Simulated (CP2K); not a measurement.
**SnH3O2 (SMILES [OH][SnH][OH]): GFN2-xTB**

What is the vertical electron affinity of SnH3O2 at GFN2-xTB? 

Program for the calculation: CP2K 2026.2.

4 further runs of the same task are left out: 2 that didn't finish, 2 set aside as unsound or not needed. Runs told in other sessions of the task aren't counted.

## Step 1: The structure to begin with

The species is SnH3O2 (6 atoms), meant as a doublet with charge 0. As SMILES, `[OH][SnH][OH]`. The shape is that of a PBE0-D4/def2-TZVP optimisation. This is one conformer, not always the lowest.

Bond lengths: O1–Sn2 1.978 Å, Sn2–O3 1.963 Å, O1–H4 0.960 Å, Sn2–H5 1.748 Å, O3–H6 0.962 Å. Angles: O1–Sn2–O3 99.7°, O1–Sn2–H5 110.6°, O3–Sn2–H5 104.3°, Sn2–O1–H4 115.0°, Sn2–O3–H6 112.0°.

## Step 2: The energy at GFN2-xTB

The input, molecule.xyz:

```xyz
6

O     -1.248300    -0.684700    -0.233400
Sn     0.417000     0.302500    -0.639600
O      1.413900    -0.038300     1.016700
H     -1.852000    -0.783400    -0.973600
H      0.128600     2.026100    -0.624300
H      1.182700    -0.886000     1.408100
```

The input, mol.inp:

```
&FORCE_EVAL
    METHOD Quickstep
    &DFT
        CHARGE 0
        MULTIPLICITY 2
        UKS T
        &QS
            METHOD XTB
            EPS_DEFAULT 1.0E-10
            &XTB
                GFN_TYPE TBLITE
                &TBLITE
                    METHOD GFN2
                &END TBLITE
                CHECK_ATOMIC_CHARGES F
            &END XTB
        &END QS
        &POISSON
            PERIODIC NONE
            POISSON_SOLVER ANALYTIC
        &END POISSON
        &SCF
            SCF_GUESS ATOMIC
            EPS_SCF 1.0E-07
            MAX_SCF 150
            ADDED_MOS 8
            &DIAGONALIZATION
                ALGORITHM STANDARD
            &END DIAGONALIZATION
            &MIXING
                METHOD DIRECT_P_MIXING
                ALPHA 0.4
            &END MIXING
            &SMEAR ON
                METHOD FERMI_DIRAC
                ELECTRONIC_TEMPERATURE [K] 300
                FIXED_MAGNETIC_MOMENT 1.0
            &END SMEAR
        &END SCF
        &PRINT
            &MOMENTS
                PERIODIC F
                REFERENCE COM
                MAX_MOMENT 1
            &END MOMENTS
            &MO ON
                ENERGIES T
                OCCUPATION_NUMBERS T
                NDIGITS 6
                &EACH
                    QS_SCF 0
                &END EACH
                ADD_LAST NUMERIC
            &END MO
            &HIRSHFELD OFF
            &END HIRSHFELD
        &END PRINT
    &END DFT
    &SUBSYS
        &CELL
            ABC [angstrom] 15.3 14.9 14.4
            PERIODIC NONE
        &END CELL
        &TOPOLOGY
            COORD_FILE_NAME molecule.xyz
            COORD_FILE_FORMAT XYZ
            &CENTER_COORDINATES
            &END CENTER_COORDINATES
        &END TOPOLOGY
    &END SUBSYS
&END FORCE_EVAL
&GLOBAL
    PROJECT mol
    RUN_TYPE ENERGY
    PRINT_LEVEL MEDIUM
&END GLOBAL
```

Command:

```console
$ OMP_NUM_THREADS=1 cp2k.psmp mol.inp > mol.out
```

Output:

```text
CP2K| version string:                                       CP2K version 2026.2
[...]
 GLOBAL| Method name                                                        CP2K
[...]
 GLOBAL| Run type                                                         ENERGY
[...]
                             - Atoms:                                          6
[...]
                             - Spherical basis functions:                     20
[...]
 Number of electrons:                                                         10
[...]
  *** SCF run converged in    35 steps ***
[...]
  Fermi energy:                                                -0.28689517371995
[...]
 TB_DIPOLE| Moment [Debye]         -0.35712725       0.06975650      -2.42433222
 TB_DIPOLE| Derivative [a.u.]       0.00000000       0.00000000       0.00000000
[...]
 ENERGY| Total FORCE_EVAL ( QS ) energy [hartree]            -11.746820425637047
[...]
```

Wall time 0.85 s (1 thread of Intel Xeon 6975P-C (Granite Rapids), shared host); peak memory 0.2 GiB.

## Step 3: The singlet anion, same level

molecule.xyz is that of step 2.

The input, calc.inp:

```
&GLOBAL
  PROJECT calc
  RUN_TYPE ENERGY
  PRINT_LEVEL MEDIUM
&END GLOBAL

&FORCE_EVAL
  METHOD Quickstep
  &DFT
    CHARGE -1
    MULTIPLICITY 1
    &QS
      METHOD XTB
      EPS_DEFAULT 1.0E-10
      &XTB
        GFN_TYPE TBLITE
        &TBLITE
          METHOD GFN2
        &END TBLITE
        CHECK_ATOMIC_CHARGES F
      &END XTB
    &END QS
    &POISSON
      PERIODIC NONE
      POISSON_SOLVER ANALYTIC
    &END POISSON
    &SCF
      SCF_GUESS ATOMIC
      EPS_SCF 1.0E-07
      MAX_SCF 150
      ADDED_MOS 8
      &DIAGONALIZATION
        ALGORITHM STANDARD
      &END DIAGONALIZATION
      &MIXING
        METHOD DIRECT_P_MIXING
        ALPHA 0.4
      &END MIXING
      &SMEAR ON
        METHOD FERMI_DIRAC
        ELECTRONIC_TEMPERATURE [K] 300
      &END SMEAR
    &END SCF
    &PRINT
      &MOMENTS
        PERIODIC F
        REFERENCE COM
        MAX_MOMENT 1
      &END MOMENTS
      &MO ON
        ENERGIES T
        OCCUPATION_NUMBERS T
        NDIGITS 6
        &EACH
          QS_SCF 0
        &END EACH
        ADD_LAST NUMERIC
      &END MO
      &HIRSHFELD OFF
      &END HIRSHFELD
    &END PRINT
  &END DFT
  &SUBSYS
    &CELL
      ABC [angstrom] 15.3 14.9 14.4
      PERIODIC NONE
    &END CELL
    &TOPOLOGY
      COORD_FILE_NAME molecule.xyz
      COORD_FILE_FORMAT XYZ
      &CENTER_COORDINATES
      &END CENTER_COORDINATES
    &END TOPOLOGY
  &END SUBSYS
&END FORCE_EVAL
```

Command:

```console
$ OMP_NUM_THREADS=1 cp2k.psmp -i calc.inp -o calc.out
```

Output:

```text
CP2K| version string:                                       CP2K version 2026.2
[...]
 GLOBAL| Method name                                                        CP2K
[...]
 GLOBAL| Run type                                                         ENERGY
[...]
                             - Atoms:                                          6
[...]
                             - Spherical basis functions:                     20
[...]
 Number of electrons:                                                         20
[...]
  *** SCF run converged in    19 steps ***
[...]
  Fermi energy:                                                 0.08533257314062
[...]
 TB_DIPOLE| Moment [Debye]          0.90997338      -1.54457821      -3.56301070
 TB_DIPOLE| Derivative [a.u.]       0.00000000       0.00000000       0.00000000
[...]
 ENERGY| Total FORCE_EVAL ( QS ) energy [hartree]            -11.985125793672443
[...]
```

Wall time 0.79 s (1 thread of Intel Xeon 6975P-C (Granite Rapids), shared host); peak memory 0.2 GiB.

## Step 4: Outcome

Level: GFN2-xTB.

| quantity | value |
| --- | --- |
| doublet SnH3O2: total energy | -11.74682 Eh |
| doublet SnH3O2: dipole moment (from atomic charges alone) | 2.45 D |
| doublet SnH3O2: HOMO energy (highest over α and β) | -10.27 eV |
| doublet SnH3O2: LUMO energy (lowest over α and β) | -9.67 eV |
| doublet SnH3O2: dispersion energy | -6.14 kJ/mol |
| singlet anion: total energy | -11.98513 Eh |
| singlet anion: HOMO energy | -3.35 eV |
| singlet anion: LUMO energy | 3.22 eV |
| singlet anion: HOMO–LUMO gap | 6.57 eV |
| singlet anion: dispersion energy | -9.90 kJ/mol |
| vertical electron affinity (to the singlet anion) | 6.485 eV |

**Reading.** At fixed nuclei the extra electron is bound by 6.48 eV (150 kcal/mol). A minimal valence basis can't be trusted even for the sign of an electron affinity. xTB total energies overstate such differences by several eV unless an empirical shift is taken off; none is applied here. The dipole (doublet SnH3O2) comes from point charges on the atoms alone, without atomic dipoles, so it is partial.
